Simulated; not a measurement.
**YTlO2: an axial (c/a) deformation path**

One table from this session's results is given with a row withheld; the runs are named, their logs left out.

Computed with an electronic-structure code (DFT LDA, scalar-relativistic, plane waves, PAW, unless a step's input says otherwise).

**The starting structure**

It takes space group R-3m (No. 166, trigonal). The conventional cell has a = 3.512 Å, b = 3.512 Å, c = 19.502 Å, α = 90.00°, β = 90.00°, γ = 120.00°. Around Y (site symmetry -3m) lie 6 O at 2.32 Å. Around Tl (site symmetry -3m) lie 6 O at 2.94 Å. O (site symmetry 3m) has 3 Y at 2.32 Å and 3 Tl at 2.94 Å as nearest neighbours.

Coordinates:

```
CELL_PARAMETERS angstrom
1.75623 1.01396 6.50057
-1.75623 1.01396 6.50057
0.00000 -2.02792 6.50057
ATOMIC_POSITIONS crystal
Y 0.50000 0.50000 0.50000
Tl 0.00000 0.00000 0.00000
O 0.77568 0.77568 0.77568
O 0.22432 0.22432 0.22432
```

The structure comes from the Materials Project (structure only).

Set-up of the first run:

input.yaml

```yaml
crystal:
  lattice:
    - [1.7562310296, 1.0139604577, 6.5005652869]
    - [-1.7562310296, 1.0139604577, 6.5005652869]
    - [0.0, -2.0279209154, 6.5005652869]
  atoms:
    - { symbol: "Y", position: [0.5, 0.5, 0.5] }
    - { symbol: Tl, position: [0.0, 0.0, 0.0] }
    - { symbol: O, position: [0.775683, 0.775683, 0.775683] }
    - { symbol: O, position: [0.224317, 0.224317, 0.224317] }
basis:
  ecutwfc: 420
kpoints:
  mp_grid: { grid: [6, 6, 6] }
hamiltonian:
  xc: lda
scf:
  occupations: { method: gaussian, width: 0.1 }
output:
  forces: true
  stress: true
  eigenvalues: true
```

Among the steps run: A first look at the start; Zero of the scan; At ρ = 0.850; Point ρ = 1.200; Point ρ = 0.920; Point ρ = 1.100; Point ρ = 0.960; Point ρ = 1.050; Point ρ = 0.800; Point ρ = 1.300.

One table of the session follows, with a row left open; its other results are not shown here.

| ρ | ΔE (meV/atom) | pressure (GPa) | gap on the mesh (eV) |
| --- | --- | --- | --- |
| 0.800 | 172.2 | -11.2 | 1.31 |
| 0.850 | 99.8 | -10.3 | 1.60 |
| 0.920 | ? | ? | ? |
| 0.960 | 9.0 | -8.8 | 1.54 |
| 1.000 | 0.0 | -8.3 | 1.46 |
| 1.050 | 6.7 | -7.7 | 1.35 |
| 1.100 | 32.9 | -7.2 | 1.21 |
| 1.200 | 139.7 | -6.0 | 0.69 |
| 1.300 | 309.7 | -4.8 | 0.00 |

Estimate the missing values for ρ = 0.920.

Worked estimate for «ΔE (meV/atom)». A straight line through the neighbours (0.850, 99.8) and (0.960, 9.0) gives 99.8 + (9.0 − 99.8) × (0.920 − 0.850) / (0.960 − 0.850) = 42.0; a parabola fitted to 4 rows on both sides gives 31.1.

**Answer.** ΔE (meV/atom): 30.8; pressure (GPa): -9.3; gap on the mesh (eV): 1.61. In «ΔE (meV/atom)» the line misses by +11.2 and the parabola by +0.3.

Where the gap reads zero, the mesh chosen for the insulator is on the coarse side.

Limits of these values: Spin-orbit coupling is left out, which matters for the bands of Tl.

Cost: 10 of the runs behind this (LDA single point; inputs of 4 atoms) took 2.6 to 13 s of wall time each (median 12 s), on one thread (processor not recorded). The program was a development build.
